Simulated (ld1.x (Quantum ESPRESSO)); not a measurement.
# A TM potential for Ir, from input to tests, part 2 of 2

Task: generate the file, and judge it by its errors in other configurations, its logarithmic derivatives, its ghosts and its cutoff.

ld1.x (Quantum ESPRESSO) 7.5; LDA (PW92), scalar-relativistic. Earlier steps stand in the parts before.

## Step 3: Testing the new file in other configurations

File Ir.test.in:

```
 &input
   title='Ir', zed=77., rel=1, dft='PW', iswitch=2,
   config='[Xe] 4f14 5d7 5f-2 6s2 6p0'
 /
 &test
   file_pseudo='Ir.UPF', nconf=10,
   configts(1)='5p6 5d7 6s2 6p0',
   configts(2)='5p6 5d7 6s1 6p0',
   configts(3)='5p6 5d7 6s0 6p0',
   configts(4)='5p6 5d6 6s0 6p0',
   configts(5)='5p6 5d6 6s2 6p1',
   configts(6)='5p5 5d7 6s2 6p0',
   configts(7)='5p6 5d5 6s0 6p0',
   configts(8)='5p6 5d7 6s1 6p1',
   configts(9)='5p6 5d7 6s2 6p0', lsdts(9)=1,
   configts(10)='5p6 5d7 6s1 6p0', lsdts(10)=1
 /
```

Run with:

```bash
$ ld1.x < Ir.test.in > Ir.test.out
```

Ir.test.out, the pseudopotential blocks, each with the warnings that came before it:

```text
     ---------------------- Testing the pseudopotential ----------------------

     Ir
     scalar relativistic calculation

     atomic number is 77.00   valence charge is 15.00
     dft =PW   lsd =0 sic =0 latt =0  beta=0.20 tr2=1.0E-14
     mesh =1277 r(mesh) = 100.10249 xmin = -7.00 dx = 0.01250

     n l     nl             e AE (Ry)        e PS (Ry)    De AE-PS (Ry)
     2 1     5P   1( 6.00)       -4.03688       -4.03688        0.00000
     3 2     5D   1( 7.00)       -0.54062       -0.54063        0.00000
     1 0     6S   1( 2.00)       -0.48393       -0.48393        0.00000
     3 1     6P   1( 0.00)       -0.09895       -0.10874        0.00979  !

     eps = 8.0E-15  iter = 27

     Etot =  -35634.989436 Ry,  -17817.494718 Ha, -484838.730705 eV
     Etotps =  -151.682983 Ry,     -75.841491 Ha,   -2063.752117 eV

     Ekin =      57.371297 Ry,      28.685648 Ha,     780.576261 eV
     Encl =    -322.547546 Ry,    -161.273773 Ha,   -4388.482928 eV
     Ehrt =     127.757922 Ry,      63.878961 Ha,    1738.235082 eV
     Ecxc =     -16.228981 Ry,      -8.114491 Ha,    -220.806541 eV
     Epseu=       1.964325 Ry,       0.982163 Ha,      26.726008 eV

     ---------------------- End of pseudopotential test ----------------------

     ---------------------- Testing the pseudopotential ----------------------

     Ir
     [...]
     n l     nl             e AE (Ry)        e PS (Ry)    De AE-PS (Ry)
     2 1     5P   1( 6.00)       -4.65431       -4.64949       -0.00481
     3 2     5D   1( 7.00)       -1.14547       -1.14426       -0.00121
     1 0     6S   1( 1.00)       -1.02228       -1.02308        0.00081
     3 1     6P   1( 0.00)       -0.54520       -0.56322        0.01802  !

     eps = 2.6E-15  iter = 23

     Etot =  -35634.241410 Ry,  -17817.120705 Ha, -484828.553297 eV
     Etotps =  -150.934330 Ry,     -75.467165 Ha,   -2053.566181 eV
     dEtot_ae =       0.748026 Ry
     dEtot_ps =       0.748652 Ry,   Delta E=      -0.000627 Ry

     [...]
     ---------------------- End of pseudopotential test ----------------------

     ---------------------- Testing the pseudopotential ----------------------

     Ir
     [...]
     n l     nl             e AE (Ry)        e PS (Ry)    De AE-PS (Ry)
     2 1     5P   1( 6.00)       -5.34585       -5.33415       -0.01170  !
     3 2     5D   1( 7.00)       -1.81610       -1.81302       -0.00308
     1 0     6S   1( 0.00)       -1.60737       -1.60951        0.00214
     3 1     6P   1( 0.00)       -1.04789       -1.07491        0.02702  !

     eps = 9.7E-15  iter = 18

     Etot =  -35632.930001 Ry,  -17816.465000 Ha, -484810.710660 eV
     Etotps =  -149.621068 Ry,     -74.810534 Ha,   -2035.698338 eV
     dEtot_ae =       2.059435 Ry
     dEtot_ps =       2.061915 Ry,   Delta E=      -0.002479 Ry

     [...]
     ---------------------- End of pseudopotential test ----------------------

     Warning: n=1, l=0 expected 0 nodes, found 1
     ---------------------- Testing the pseudopotential ----------------------

     Ir
     [...]
     n l     nl             e AE (Ry)        e PS (Ry)    De AE-PS (Ry)
     2 1     5P   1( 6.00)       -6.34671       -6.33446       -0.01225  !
     3 2     5D   1( 6.00)       -2.73352       -2.72861       -0.00491
     1 0     6S   1( 0.00)       -2.33800       -2.33752       -0.00048
     3 1     6P   1( 0.00)       -1.67657       -1.71917        0.04260  !

     eps = 8.9E-15  iter = 13

     Etot =  -35630.662972 Ry,  -17815.331486 Ha, -484779.866172 eV
     Etotps =  -147.357573 Ry,     -73.678787 Ha,   -2004.901923 eV
     dEtot_ae =       4.326463 Ry
     dEtot_ps =       4.325410 Ry,   Delta E=       0.001054 Ry

     [...]
     ---------------------- End of pseudopotential test ----------------------

     ---------------------- Testing the pseudopotential ----------------------

     Ir
     [...]
     n l     nl             e AE (Ry)        e PS (Ry)    De AE-PS (Ry)
     2 1     5P   1( 6.00)       -4.36663       -4.35529       -0.01134  !
     3 2     5D   1( 6.00)       -0.80779       -0.79617       -0.01161  !
     1 0     6S   1( 2.00)       -0.63456       -0.62430       -0.01025  !
     3 1     6P   1( 1.00)       -0.18911       -0.19791        0.00880  !

     eps = 3.7E-15  iter = 21

     Etot =  -35634.460821 Ry,  -17817.230410 Ha, -484831.538532 eV
     Etotps =  -151.169098 Ry,     -75.584549 Ha,   -2056.760351 eV
     dEtot_ae =       0.528615 Ry
     dEtot_ps =       0.513885 Ry,   Delta E=       0.014730 Ry

     [...]
     ---------------------- End of pseudopotential test ----------------------

     ---------------------- Testing the pseudopotential ----------------------

     Ir
     [...]
     n l     nl             e AE (Ry)        e PS (Ry)    De AE-PS (Ry)
     2 1     5P   1( 5.00)       -4.99375       -5.01160        0.01785  !
     3 2     5D   1( 7.00)       -1.37652       -1.38215        0.00563  !
     1 0     6S   1( 2.00)       -1.11534       -1.10945       -0.00589  !
     3 1     6P   1( 0.00)       -0.59740       -0.62458        0.02718  !

     eps = 6.7E-16  iter = 23

     Etot =  -35630.491556 Ry,  -17815.245778 Ha, -484777.533933 eV
     Etotps =  -147.171568 Ry,     -73.585784 Ha,   -2002.371194 eV
     dEtot_ae =       4.497880 Ry
     dEtot_ps =       4.511415 Ry,   Delta E=      -0.013535 Ry

     [...]
     ---------------------- End of pseudopotential test ----------------------

     ---------------------- Testing the pseudopotential ----------------------

     Ir
     [...]
     n l     nl             e AE (Ry)        e PS (Ry)    De AE-PS (Ry)
     2 1     5P   1( 6.00)       -7.43550       -7.42335       -0.01215  !
     3 2     5D   1( 5.00)       -3.73142       -3.72455       -0.00687  !
     1 0     6S   1( 0.00)       -3.12738       -3.44054        0.31316  !
     3 1     6P   1( 0.00)       -2.36929       -2.43237        0.06308  !

     eps = 1.6E-16  iter = 13

     Etot =  -35627.437460 Ry,  -17813.718730 Ha, -484735.980835 eV
     Etotps =  -144.137127 Ry,     -72.068564 Ha,   -1961.085518 eV
     dEtot_ae =       7.551976 Ry
     dEtot_ps =       7.545856 Ry,   Delta E=       0.006120 Ry

     [...]
     ---------------------- End of pseudopotential test ----------------------

     ---------------------- Testing the pseudopotential ----------------------

     Ir
     [...]
     n l     nl             e AE (Ry)        e PS (Ry)    De AE-PS (Ry)
     2 1     5P   1( 6.00)       -4.17581       -4.15786       -0.01795  !
     3 2     5D   1( 7.00)       -0.67015       -0.65808       -0.01207  !
     1 0     6S   1( 1.00)       -0.57975       -0.57275       -0.00700  !
     3 1     6P   1( 1.00)       -0.16827       -0.17419        0.00593  !

     eps = 1.3E-15  iter = 19

     Etot =  -35634.592059 Ry,  -17817.296029 Ha, -484833.324114 eV
     Etotps =  -151.296698 Ry,     -75.648349 Ha,   -2058.496446 eV
     dEtot_ae =       0.397377 Ry
     dEtot_ps =       0.386285 Ry,   Delta E=       0.011092 Ry

     [...]
     ---------------------- End of pseudopotential test ----------------------

     ---------------------- Testing the pseudopotential ----------------------

     Ir
     [...]
     n l     nl             e AE (Ry)        e PS (Ry)    De AE-PS (Ry)
     2 1     5P   1( 3.00)       -4.08488       -4.10063        0.01575  !
     3 2     5D   1( 5.00)       -0.59224       -0.59980        0.00755  !
     1 0     6S   1( 1.00)       -0.51131       -0.51352        0.00221
     3 1     6P   1( 0.00)       -0.10905       -0.12011        0.01106  !
     2 1     5P   2( 3.00)       -3.97046       -3.94600       -0.02446  !
     3 2     5D   2( 2.00)       -0.47341       -0.46130       -0.01211  !
     1 0     6S   2( 1.00)       -0.45033       -0.44768       -0.00265
     3 1     6P   2( 0.00)       -0.08802       -0.09634        0.00832  !

     eps = 8.9E-15  iter = 28

     Etot =  -35635.078269 Ry,  -17817.539134 Ha, -484839.939339 eV
     Etotps =  -151.786605 Ry,     -75.893302 Ha,   -2065.161964 eV
     dEtot_ae =      -0.088833 Ry
     dEtot_ps =      -0.103622 Ry,   Delta E=       0.014789 Ry

     [...]
     ---------------------- End of pseudopotential test ----------------------

     ---------------------- Testing the pseudopotential ----------------------

     Ir
     [...]
     n l     nl             e AE (Ry)        e PS (Ry)    De AE-PS (Ry)
     2 1     5P   1( 3.00)       -4.70124       -4.71121        0.00997  !
     3 2     5D   1( 5.00)       -1.20432       -1.21033        0.00601  !
     1 0     6S   1( 1.00)       -1.07027       -1.07311        0.00285
     3 1     6P   1( 0.00)       -0.57614       -0.59539        0.01925  !
     2 1     5P   2( 3.00)       -4.57853       -4.54758       -0.03095  !
     3 2     5D   2( 2.00)       -1.05504       -1.03873       -0.01630  !
     1 0     6S   2( 0.00)       -0.94590       -0.94215       -0.00376
     3 1     6P   2( 0.00)       -0.49418       -0.50901        0.01483  !

     eps = 5.2E-15  iter = 20

     Etot =  -35634.382988 Ry,  -17817.191494 Ha, -484830.479555 eV
     Etotps =  -151.094290 Ry,     -75.547145 Ha,   -2055.742543 eV
     dEtot_ae =       0.606448 Ry
     dEtot_ps =       0.588693 Ry,   Delta E=       0.017755 Ry

     [...]
     ---------------------- End of pseudopotential test ----------------------
```

The tests as a table, with energies relative to 5p6 5d7 6s2 6p0. Spin-polarised rows fill open shells by Hund's rule and count from the unpolarised reference. A star marks tests that logged a warning.

```tsv
valence configuration	charge	ΔE all-electron (eV)	error AE − PS (meV)
5p6 5d7 6s1 6p0	+1	10.177	-8.5
5p6 5d7 6s0 6p0	+2	28.020	-34
5p6 5d6 6s0 6p0 *	+3	58.865	+14
5p6 5d6 6s2 6p1	0	7.192	+200
5p5 5d7 6s2 6p0	+1	61.197	-184
5p6 5d5 6s0 6p0	+4	102.750	+83
5p6 5d7 6s1 6p1	0	5.407	+151
5p6 5d7 6s2 6p0 (spin-polarised)	0	-1.209	+201
5p6 5d7 6s1 6p0 (spin-polarised)	+1	8.251	+242
```

## Step 4: Logarithmic derivatives

Taken from the files of the generation run. The phase is arctan(r·u′/u) with u = r·R, unwrapped, with energies in Ry. A pole is an energy at which the radial function vanishes at the test radius. The pseudo phase is shifted by a multiple of π to meet the all-electron one at the reference energy. Levels narrower than the energy grid can be missing from the poles. The last column is the largest difference on the grid between −1 and +1 Ry.

| channel | radius (bohr) | reference (Ry) | poles AE | poles PS | window around the reference with phases within 0.05 rad (Ry) | largest difference near zero (rad) |
| --- | --- | --- | --- | --- | --- | --- |
| s | 2.59 | -0.48 | 1.79 | -2.96, 1.72 | -2.9 to 3.5 | 0.002 |
| p | 2.59 | -4.04 | -3.98, 3.55 | -3.98, 3.09 | below -0.2 | 0.217 |
| d | 2.59 | -0.54 | -0.10 | -0.10 | the whole range | 0.000 |
| f | 2.59 | -0.15 | -4.59, 3.74 | 3.63 | above -4.6 | 0.001 |

Phases (rad) along the scan:

| E (Ry) | p AE | p PS | d AE | d PS |
| --- | --- | --- | --- | --- |
| -6.00 | 1.397 | 1.397 | 1.411 | 1.411 |
| -5.48 | 1.385 | 1.385 | 1.403 | 1.403 |
| -4.96 | 1.367 | 1.367 | 1.394 | 1.394 |
| -4.44 | 1.323 | 1.322 | 1.383 | 1.383 |
| -3.92 | -1.654 | -1.654 | 1.370 | 1.370 |
| -3.40 | -1.763 | -1.764 | 1.353 | 1.353 |
| -2.88 | -1.797 | -1.798 | 1.330 | 1.330 |
| -2.36 | -1.831 | -1.832 | 1.296 | 1.296 |
| -1.84 | -1.873 | -1.875 | 1.240 | 1.240 |
| -1.32 | -1.933 | -1.939 | 1.105 | 1.105 |
| -0.80 | -2.034 | -2.048 | 0.239 | 0.239 |
| -0.28 | -2.236 | -2.279 | -1.464 | -1.464 |
| 0.24 | -2.753 | -2.910 | -1.682 | -1.682 |
| 0.76 | -3.732 | -3.914 | -1.789 | -1.788 |
| 1.28 | -4.270 | -4.357 | -1.895 | -1.895 |
| 1.80 | -4.480 | -4.534 | -2.061 | -2.060 |
| 2.32 | -4.586 | -4.627 | -2.431 | -2.428 |
| 2.84 | -4.651 | -4.689 | -3.354 | -3.345 |
| 3.36 | -4.698 | -4.736 | -4.112 | -4.107 |
| 3.88 | -4.736 | -4.778 | -4.392 | -4.389 |
| 4.40 | -4.770 | -4.821 | -4.520 | -4.518 |
| 4.92 | -4.804 | -4.872 | -4.594 | -4.592 |

## Step 5: Cutoff and ghost test in a Bessel basis

A separate test, outside the generator: the pseudo-atom's Hamiltonian at the reference potential is diagonalised in spherical Bessel functions j_l(qr) that vanish at 20 bohr, with q² up to the cutoff.

All-electron valence levels (Ry): 6s -0.4839, 5d -0.5406, 5p -4.0369, 6p -0.0989. The lowest levels of each channel (Ry) by cutoff; the last column sums, over occupied levels, occupation times the distance from the level at 400 Ry. A positive value at high cutoff is not a bound level.

| cutoff (Ry) | s #1 | s #2 | d #1 | f #1 | p #1 | p #2 | Σ f·Δε (mRy) |
| --- | --- | --- | --- | --- | --- | --- | --- |
| 8 | -1.0067 | -0.4754 | -0.0397 | 0.1148 | -2.9524 | -0.0409 | 10030.9 |
| 12 | -2.2523 | -0.4795 | -0.2155 | 0.1148 | -3.6539 | -0.0733 | 4582.8 |
| 21 | -2.9402 | -0.4837 | -0.4685 | 0.1148 | -4.0168 | -0.1043 | 625.6 |
| 30 | -2.9597 | -0.4838 | -0.5288 | 0.1148 | -4.0289 | -0.1084 | 130.9 |
| 45 | -2.9710 | -0.4839 | -0.5405 | 0.1147 | -4.0352 | -0.1085 | 10.7 |
| 50 | -2.9732 | -0.4839 | -0.5405 | 0.1147 | -4.0362 | -0.1086 | 4.8 |
| 55 | -2.9736 | -0.4839 | -0.5405 | 0.1147 | -4.0366 | -0.1087 | 2.4 |
| 80 | -2.9738 | -0.4839 | -0.5406 | 0.1147 | -4.0368 | -0.1087 | 0.6 |
| 100 | -2.9740 | -0.4839 | -0.5406 | 0.1147 | -4.0369 | -0.1087 | 0.1 |
| 400 | -2.9740 | -0.4839 | -0.5406 | 0.1147 | -4.0369 | -0.1087 | 0.0 |

The sum stays within 10 mRy from 50 Ry and within 1 mRy from 80 Ry. The sum leaves out empty levels, which can need more. Ghost test: ghost state, bound below the all-electron valence or empty levels of the same l: s at -40.5 eV.

## Step 6: Outcome

This closing draws on all 2 parts.

| quantity | value |
| --- | --- |
| cutoffs for 10 and 1 mRy, occupied levels | 50 Ry and 80 Ry |
| bound ghosts | s at -40.46 eV |
| largest test error (AE − PS), unpolarised tests | +200 meV, for 5p6 5d6 6s2 6p1 |
| largest phase difference near zero energy, channels read | 0.217 rad |

In words: It has a bound ghost (s), a state that the atom doesn't have, and that rules the file out. The worst unpolarised test, 5p6 5d6 6s2 6p1, is off by 200 meV on 7.2 eV; by total energies transferability rates as poor. The potential is of middling hardness: the looser tolerance needs 50 Ry. The slowest occupied level is 5p: taken alone it needs 50 Ry to come within 1 mRy, against 40 Ry for 5d. Of the channels read, p scatters worst near zero energy, by up to 0.22 rad. The pseudo curves have a pole with no partner nearby in the atom's: s at -2.96 Ry. All of this concerns the isolated atom, not yet a solid.

Cost: the run behind this needed 3.4 s of wall time on one thread of Intel Xeon Platinum 8375C. The machine was shared with other jobs, which can slow a run.
